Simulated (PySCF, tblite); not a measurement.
# C₆H₁₄B₂FN: geometry, infrared bands and NMR shifts

Aim: predict the infrared bands and NMR shifts of C₆H₁₄B₂FN (`BNB[C@]1(CC)C[C@@H](F)C1`).

Computed with tblite 0.8.0 and PySCF 2.14.0, with density-fitted response routines of our own, on a single molecule in the gas phase. Atoms are numbered from 0 throughout.

### 1 Starting geometry

24 atoms, charge 0, multiplicity 1; geometry from: force field or distance geometry start.

Bonds of the start (Å): B0–N1 1.54, N1–B2 1.52, B2–C3 1.61, C3–C4 1.50, C4–C5 1.52, C3–C6 1.49, C6–C7 1.52, C7–F8 1.38, C7–C9 1.52, C9–C3 1.50, B0–H10 1.17, B0–H11 1.20, N1–H12 1.03, B2–H13 1.20, C4–H14 1.12, C4–H15 1.10, C5–H16 1.09, C5–H17 1.11, C5–H18 1.13, C6–H19 1.13, C6–H20 1.09, C7–H21 1.11, C9–H22 1.10, C9–H23 1.13.

### 2 Optimising the geometry with GFN2-xTB

The job: settings as JSON, then the geometry in Å.

```
{"job": {"kind": "relax", "xc": "GFN2-xTB", "basis": "xTB"}, "charge": 0, "multiplicity": 1}
B      3.182500    -0.165600     1.043200
N      1.940800    -0.912200     0.535900
B      0.657600    -0.291500     1.061400
C     -0.369500     0.138000    -0.108400
C     -0.705200    -1.075800    -0.930800
C     -1.352900    -2.136200    -0.051300
C      0.164900     1.337700    -0.818900
C     -1.045600     2.102600    -0.305900
F     -1.773500     2.532900    -1.396300
C     -1.598100     0.859900     0.366100
H      4.170200    -0.798400     1.057500
H      3.317300     1.012700     0.868700
H      1.992900    -0.883200    -0.493800
H      0.753000     0.410900     2.025700
H      0.239800    -1.551900    -1.293000
H     -1.334400    -0.854500    -1.808000
H     -0.922600    -3.107400    -0.292500
H     -2.445700    -2.185900    -0.234500
H     -1.133600    -1.847500     1.019600
H      1.073100     1.808600    -0.340700
H      0.254100     1.297300    -1.900000
H     -0.800500     2.914300     0.406700
H     -1.753800     0.916300     1.457300
H     -2.522700     0.498700    -0.176200
```

Command:

```
> OMP_NUM_THREADS=1 python probes_run.py task.json out
```

This one command runs all jobs of the session in turn.

Output:

```text
step      E/eV     max force
  0    -818.31514    3.397
  1    -818.90643    2.198
  2    -819.23394    1.550
  3    -819.40675    1.307
  4    -819.58743    0.797
  5    -819.68151    0.953
  6    -819.75839    0.902
  7    -819.82413    0.742
  8    -819.88738    0.644
  9    -819.93585    0.650
 10    -819.98471    0.649
 11    -820.03786    0.590
 12    -820.08710    0.689
 13    -820.12580    0.772
 14    -820.16071    0.593
 15    -820.19317    0.388
 16    -820.23758    0.405
 17    -820.26199    0.484
 18    -820.30303    0.386
 19    -820.32875    0.306
 20    -820.35384    0.301
 21    -820.36894    0.292
 22    -820.38347    0.259
 23    -820.39917    0.288
 24    -820.41468    0.298
 25    -820.43016    0.315
 26    -820.44429    0.298
 27    -820.45844    0.244
 28    -820.46779    0.212
 29    -820.47703    0.209
 30    -820.48525    0.183
 31    -820.49201    0.173
 32    -820.49672    0.128
 33    -820.50080    0.160
 34    -820.50494    0.140
 35    -820.50923    0.155
 36    -820.51352    0.141
 37    -820.51809    0.154
 38    -820.52269    0.162
 39    -820.52866    0.182
 40    -820.53574    0.181
 41    -820.54359    0.166
 42    -820.55151    0.195
 43    -820.55889    0.174
 44    -820.56537    0.158
 45    -820.57158    0.166
 46    -820.57772    0.193
 47    -820.58339    0.203
 48    -820.58788    0.229
 49    -820.59231    0.171
 50    -820.59742    0.175
 51    -820.60498    0.229
 52    -820.61451    0.243
 53    -820.62184    0.179
 54    -820.62628    0.224
 55    -820.62997    0.188
 56    -820.63331    0.148
 57    -820.63990    0.136
 58    -820.64304    0.140
 59    -820.64631    0.096
 60    -820.64822    0.092
 61    -820.64987    0.089
 62    -820.65139    0.095
 63    -820.65287    0.083
 64    -820.65403    0.090
 65    -820.65491    0.081
 66    -820.65568    0.075
 67    -820.65660    0.074
 68    -820.65765    0.078
 69    -820.65868    0.059
 70    -820.65948    0.059
 71    -820.66022    0.068
 72    -820.66115    0.073
 73    -820.66247    0.088
 74    -820.66403    0.089
 75    -820.66555    0.080
 76    -820.66680    0.078
 77    -820.66807    0.085
 78    -820.66959    0.096
 79    -820.67122    0.099
 80    -820.67226    0.053
 81    -820.67296    0.058
 82    -820.67357    0.045
 83    -820.67430    0.062
 84    -820.67504    0.071
 85    -820.67562    0.054
 86    -820.67599    0.041
 87    -820.67627    0.038
 88    -820.67656    0.037
 89    -820.67692    0.059
 90    -820.67736    0.062
 91    -820.67785    0.057
 92    -820.67833    0.056
 93    -820.67886    0.059
 94    -820.67948    0.065
 95    -820.68020    0.056
 96    -820.68084    0.037
 97    -820.68126    0.054
 98    -820.68151    0.037
 99    -820.68172    0.031
100    -820.68193    0.025
101    -820.68209    0.023
102    -820.68220    0.024
103    -820.68228    0.021
104    -820.68234    0.016
105    -820.68240    0.017
106    -820.68245    0.014
107    -820.68249    0.017
108    -820.68253    0.016
109    -820.68257    0.012
110    -820.68260    0.013
111    -820.68264    0.016
112    -820.68267    0.015
113    -820.68271    0.013
114    -820.68276    0.016
115    -820.68281    0.016
116    -820.68286    0.013
117    -820.68290    0.013
118    -820.68293    0.010
119    -820.68295    0.009
```

The steps of the relaxation: (not every step is listed)

```tsv
step	energy from step 0 (eV)	largest force (eV/Å)
0	0.0000	3.3966
1	-0.5913	2.1983
2	-0.9188	1.5499
3	-1.0916	1.3065
4	-1.2723	0.7974
5	-1.3664	0.9532
6	-1.4432	0.9016
7	-1.5090	0.7424
8	-1.5722	0.6439
18	-1.9879	0.3859
28	-2.1526	0.2120
38	-2.2075	0.1618
48	-2.2727	0.2293
58	-2.3279	0.1396
68	-2.3425	0.0780
78	-2.3544	0.0960
88	-2.3614	0.0372
98	-2.3664	0.0367
108	-2.3674	0.0155
114	-2.3676	0.0157
115	-2.3677	0.0157
116	-2.3677	0.0131
117	-2.3678	0.0131
118	-2.3678	0.0100
119	-2.3678	0.0088
```

Close pairs (by a distance rule), those that changed most:

```tsv
bond	before (Å)	after (Å)	change (Å)
B0–N1	1.535	1.408	-0.127
N1–B2	1.519	1.410	-0.109
C3–C6	1.493	1.559	+0.066
C3–C9	1.502	1.551	+0.049
C5–H18	1.131	1.088	-0.043
C9–H23	1.131	1.089	-0.043
C6–H19	1.129	1.088	-0.041
B0–H11	1.199	1.168	-0.031
```

The end geometry stands in the next job.

### 3 Harmonic vibrations with GFN2-xTB

The job: settings as JSON, then the geometry in Å.

```
{"job": {"kind": "ir", "xc": "GFN2-xTB", "basis": "xTB"}, "charge": 0, "multiplicity": 1}
B      3.204165    -0.549391     1.320645
N      2.048134    -0.416838     0.527472
B      0.807642     0.154438     0.877320
C     -0.362669     0.230078    -0.205470
C     -0.627300    -1.096119    -0.925420
C     -1.011570    -2.203639     0.049684
C     -0.116979     1.422070    -1.180046
C     -1.165408     2.225160    -0.413288
F     -2.100735     2.863181    -1.198718
C     -1.649006     0.950426     0.274968
H      4.154953    -1.062369     0.867793
H      3.187265    -0.143904     2.415974
H      2.114500    -0.782393    -0.414293
H      0.682920     0.604243     1.950154
H      0.264792    -1.396088    -1.482533
H     -1.432942    -0.961781    -1.652821
H     -1.221876    -3.127452    -0.484913
H     -1.898333    -1.921864     0.611826
H     -0.205212    -2.386826     0.756692
H      0.885617     1.843868    -1.213067
H     -0.453795     1.205749    -2.192824
H     -0.757176     2.984573     0.258867
H     -1.809897     1.015958     1.347875
H     -2.548822     0.568684    -0.204262
```

Output:

```text
mode    cm-1     km/mol
  1     -29.2      2.52
  2      53.7      4.50
  3      78.6      0.85
  4     101.9      1.69
  5     145.4      2.45
  6     192.7      0.52
  7     207.2      0.69
  8     236.9      0.34
  9     299.2      3.23
 10     322.5      0.25
 11     336.8      2.32
 12     362.7      5.72
 13     421.3      1.75
 14     451.1      5.59
 15     484.2      1.22
 16     623.4      6.39
 17     743.6    105.37
 18     767.2      9.24
 19     822.1     11.36
 20     861.1    165.87
 21     864.0      0.88
 22     869.2     19.95
 23     880.3      7.80
 24     914.1     27.20
 25     936.7     18.85
 26     996.7     13.98
 27    1019.8      2.83
 28    1029.7      5.82
 29    1049.3     23.71
 30    1069.0     25.03
 31    1085.7     41.69
 32    1088.9      7.39
 33    1096.9      5.69
 34    1122.0     15.81
 35    1151.2     24.17
 36    1182.5     15.44
 37    1221.7     10.06
 38    1225.6      3.87
 39    1234.4      1.91
 40    1243.0     10.02
 41    1253.2      0.75
 42    1262.9     25.92
 43    1285.5      9.08
 44    1309.2     43.30
 45    1334.3      6.96
 46    1409.0    628.54
 47    1414.0      3.79
 48    1459.3      1.35
 49    1471.3      0.66
 50    1498.9      1.76
 51    1501.8      0.55
 52    1507.5      1.37
 53    2624.5    165.50
 54    2643.8     79.65
 55    2673.6    177.12
 56    2943.8     49.49
 57    2945.7     33.03
 58    2962.7     39.94
 59    3001.4     32.47
 60    3007.8     26.75
 61    3012.6     41.26
 62    3022.0     36.05
 63    3030.8     56.73
 64    3032.9     39.83
 65    3045.1     28.41
 66    3403.7      2.45
```

Which atoms move in the most intense modes:

```tsv
cm⁻¹	km/mol	atoms
744	105.4	B2 38 %, H13 37 %
861	165.9	H10 36 %, H11 34 %, B0 26 %
1409	628.5	N1 46 %, B2 20 %, H12 15 %, B0 13 %
2624	165.5	H10 80 %, H11 15 %
2644	79.7	H13 90 %
2674	177.1	H11 77 %, H10 11 %, B0 10 %
2944	49.5	H14 48 %, H15 41 %
3031	56.7	H16 46 %, H18 43 %
```

### 4 Nuclear shieldings: PBE0/pcSseg-1

The job, as its differences from that of step 3:

```diff
@@ -1,2 +1,2 @@
-{"job": {"kind": "ir", "xc": "GFN2-xTB", "basis": "xTB"}, "charge": 0, "multiplicity": 1}
+{"job": {"kind": "nmr", "xc": "PBE0", "basis": "pcSseg-1"}, "charge": 0, "multiplicity": 1}
 B      3.204165    -0.549391     1.320645
```

With the program's defaults for keys left out, this is: GIAO PBE0/pcSseg-1 NMR shielding, non-relativistic, gas phase.

Output:

```text
coarse grid: 19520 points
cycle   1  E = -440.6796682548  dE =  1.097e+00  |g| = 6.129e-01  |ddm| = 4.238e+00
cycle   2  E = -440.6535984634  dE =  2.607e-02  |g| = 7.637e-01  |ddm| = 1.039e+00
cycle   3  E = -440.7601318948  dE = -1.065e-01  |g| = 7.790e-02  |ddm| = 5.703e-01
cycle   4  E = -440.7611452432  dE = -1.013e-03  |g| = 3.589e-02  |ddm| = 8.576e-02
cycle   5  E = -440.7614222684  dE = -2.770e-04  |g| = 7.672e-03  |ddm| = 3.426e-02
cycle   6  E = -440.7614355138  dE = -1.325e-05  |g| = 2.284e-03  |ddm| = 1.003e-02
cycle   7  E = -440.7614367002  dE = -1.186e-06  |g| = 5.343e-04  |ddm| = 2.494e-03
final grid: 187472 points
cycle   8  E = -440.8248156898  dE = -7.392e-05  |g| = 1.108e-02  |ddm| = 4.243e-02
cycle   9  E = -440.8247970724  dE =  1.862e-05  |g| = 1.474e-02  |ddm| = 2.152e-02
cycle  10  E = -440.8248451452  dE = -4.807e-05  |g| = 1.462e-03  |ddm| = 1.198e-02
cycle  11  E = -440.8248455305  dE = -3.853e-07  |g| = 2.981e-04  |ddm| = 1.242e-03
cycle  12  E = -440.8248455453  dE = -1.482e-08  |g| = 7.396e-05  |ddm| = 2.706e-04
cycle  13  E = -440.8248455466  dE = -1.284e-09  |g| = 2.180e-05  |ddm| = 9.986e-05
cycle  14  E = -440.8248455467  dE = -9.823e-11  |g| = 6.791e-06  |ddm| = 2.492e-05
converged SCF energy = -440.8248455467

GIAO shielding tensors (ppm)
atom      isotropic    diamagn.    paramagn.     s11        s22        s33       span
  0 B       49.016     193.365    -144.349      5.620     23.984    117.443    111.823
  1 N       80.176     324.881    -244.705    -75.699     71.015    245.213    320.912
  2 B       40.515     194.870    -154.355    -13.216     34.117    100.642    113.858
  3 C      159.869     253.299     -93.430    142.416    156.783    180.408     37.991
  4 C      146.033     247.080    -101.046    124.384    143.451    170.265     45.881
  5 C      172.516     248.721     -76.204    157.289    172.802    187.458     30.169
  6 C      143.436     250.378    -106.942    121.038    136.355    172.914     51.877
  7 C      101.449     254.057    -152.608     64.011     79.721    160.615     96.604
  8 F      350.170     468.030    -117.860    304.055    355.606    390.850     86.795
  9 C      142.629     250.659    -108.030    124.223    136.839    166.825     42.602
 10 H       26.169      28.545      -2.376     24.126     26.573     27.807      3.682
 11 H       26.164      29.856      -3.692     23.423     26.716     28.353      4.931
 12 H       24.343      34.875     -10.532     20.969     23.149     28.911      7.942
 13 H       25.815      33.219      -7.404     22.482     25.787     29.175      6.693
 14 H       29.746      33.832      -4.086     26.775     28.359     34.104      7.328
 15 H       30.194      33.337      -3.143     26.205     30.079     34.298      8.093
 16 H       30.703      28.849       1.854     26.023     27.315     38.770     12.747
 17 H       30.637      31.248      -0.611     26.104     30.405     35.404      9.300
 18 H       31.221      31.508      -0.287     26.183     31.171     36.309     10.126
 19 H       29.434      31.871      -2.437     25.757     28.389     34.156      8.400
 20 H       29.554      32.148      -2.594     26.580     28.829     33.252      6.672
 21 H       26.668      31.661      -4.993     22.419     28.283     29.303      6.884
 22 H       28.743      31.876      -3.133     25.534     26.920     33.776      8.241
 23 H       29.666      32.331      -2.665     26.935     28.957     33.105      6.170
```

It took 1.7 min on 1 thread of Intel Xeon at 2.70GHz, shared host; peak memory 1.1 GiB.

The references, computed at this level on geometries of the same kind, shield at (ppm): ¹H TMS 31.72, ¹³C TMS 186.9, ¹⁹F CFCl3 170.9, ¹⁵N NH3 267.7, ¹¹B BF3·OEt2 100.1. Their shielding less the atom's gives the shift. The references are single molecules in the gas phase, so shifts against H2O, NH3, PH3, H3PO4 or CFCl3 are not on the usual liquid scales and can be off by tens of ppm. Atoms listed in one row are averaged.

```tsv
atoms	environment	σ (ppm)	δ (ppm)	δ scaled to CDCl3
C7	sp3 CH bonded to F	101.4	85.5	81.5
C6, C9	sp3 CH2 in a ring	143.0	43.9	40.9
C4	sp3 CH2	146.0	40.9	38.0
C3	fully substituted sp3 carbon bonded to B	159.9	27.1	24.5
C5	methyl carbon	172.5	14.4	12.1
H12	hydrogen on a nitrogen bonded to 2 B	24.34	7.37	–
H13	hydrogen on a boron bonded to C, N	25.81	5.90	–
H10, H11	hydrogen on a boron bonded to N	26.17	5.55	–
H21	hydrogen on an sp3 CH bonded to F	26.67	5.05	4.87
H19, H22	hydrogen on an sp3 CH2 in a ring	29.09	2.63	2.58
H20, H23	hydrogen on an sp3 CH2 in a ring	29.61	2.11	2.09
H14, H15	hydrogen on an sp3 CH2	29.97	1.75	1.75
H16, H17, H18	hydrogen on a methyl carbon	30.85	0.86	0.92
B2	boron bonded to C, N, H	40.5	59.6	–
B0	boron bonded to N, 2 H	49.0	51.1	–
N1	nitrogen bonded to 2 B, H	80.2	187.6	–
F8	fluorine on an sp3 carbon	350.2	-179.2	–
```

The scaled column applies a straight-line fit of computed shieldings to shifts measured in CDCl3, and one for carbons that bear F (root-mean-square error 0.16 ppm for H, 1.9 ppm for C).

The run also stored atomic charges by several schemes (e):

```tsv
atoms	Mulliken	IAO	Hirshfeld	ESP fit
B0	0.15	0.06	0.15	0.29
N1	-0.50	-0.41	-0.20	-0.46
B2	0.47	0.18	0.17	0.35
C3	-0.75	-0.10	-0.05	0.17
C4	-0.15	-0.23	-0.07	-0.02
C5	-0.26	-0.42	-0.12	-0.31
C6, C9	-0.06	-0.28	-0.08	-0.45
C7	0.16	0.19	0.06	0.50
F8	-0.34	-0.33	-0.13	-0.31
```

Mayer bond orders: B0–N1 1.25, N1–B2 1.18, B2–C3 0.85, C3–C4 1.01, C4–C5 1.06, C3–C6 0.98, C6–C7 1.03, C7–F8 0.88, C7–C9 1.04, C9–C3 1.00.

Ring of atoms C3, C6, C7, C9: NICS(0) -3.3, NICS(1) -1.9, NICS(1)zz 2.3 ppm (means of both faces; NICS(1) differs between them: -3.3 and -0.5).

The two faces differ (NICS(1)zz 5.5 and -1.0 ppm).

### 5 Summary of results

| quantity | value |
| --- | --- |
| strongest single infrared mode (GFN2-xTB) | 1409 cm⁻¹, 629 km/mol |
| zero-point energy (GFN2-xTB) | 124.2 kcal/mol |
| ¹³C shifts against TMS (PBE0/pcSseg-1, means over atoms taken as alike) | 85.5, 43.9, 40.9, 27.1, 14.4 ppm |
| ¹H shifts against TMS (PBE0/pcSseg-1, means over atoms taken as alike) | 7.37, 5.90, 5.55, 5.05, 2.63, 2.11, 1.75, 0.86 ppm |
| ¹¹B shifts against BF3·OEt2 (PBE0/pcSseg-1) | 59.6, 51.1 ppm |
| ¹⁵N shifts against NH3 (PBE0/pcSseg-1) | 187.6 ppm |
| ¹⁹F shifts against CFCl3 (PBE0/pcSseg-1) | -179.2 ppm |

Over 119 steps the energy fell by 2.368 eV; of the close pairs, B0–N1 changed most, 1.535 to 1.408 Å. The lowest mode is imaginary (29i cm⁻¹), so the xTB geometry is not a minimum. The strongest single mode, at 1409 cm⁻¹, is spread over several atoms, N1, B2, H12, B0 among them. GFN2-xTB is a fitted tight-binding method: band positions and strengths are rough. Its intensities can rank the bands wrongly. The most deshielded carbon is C7 (sp3 CH bonded to F), at 85.5 ppm: pulled downfield by the heteroatom. At PBE0/pcSseg-1: Shielding is most anisotropic at N1 (span 321 ppm, paramagnetic term -245 ppm).
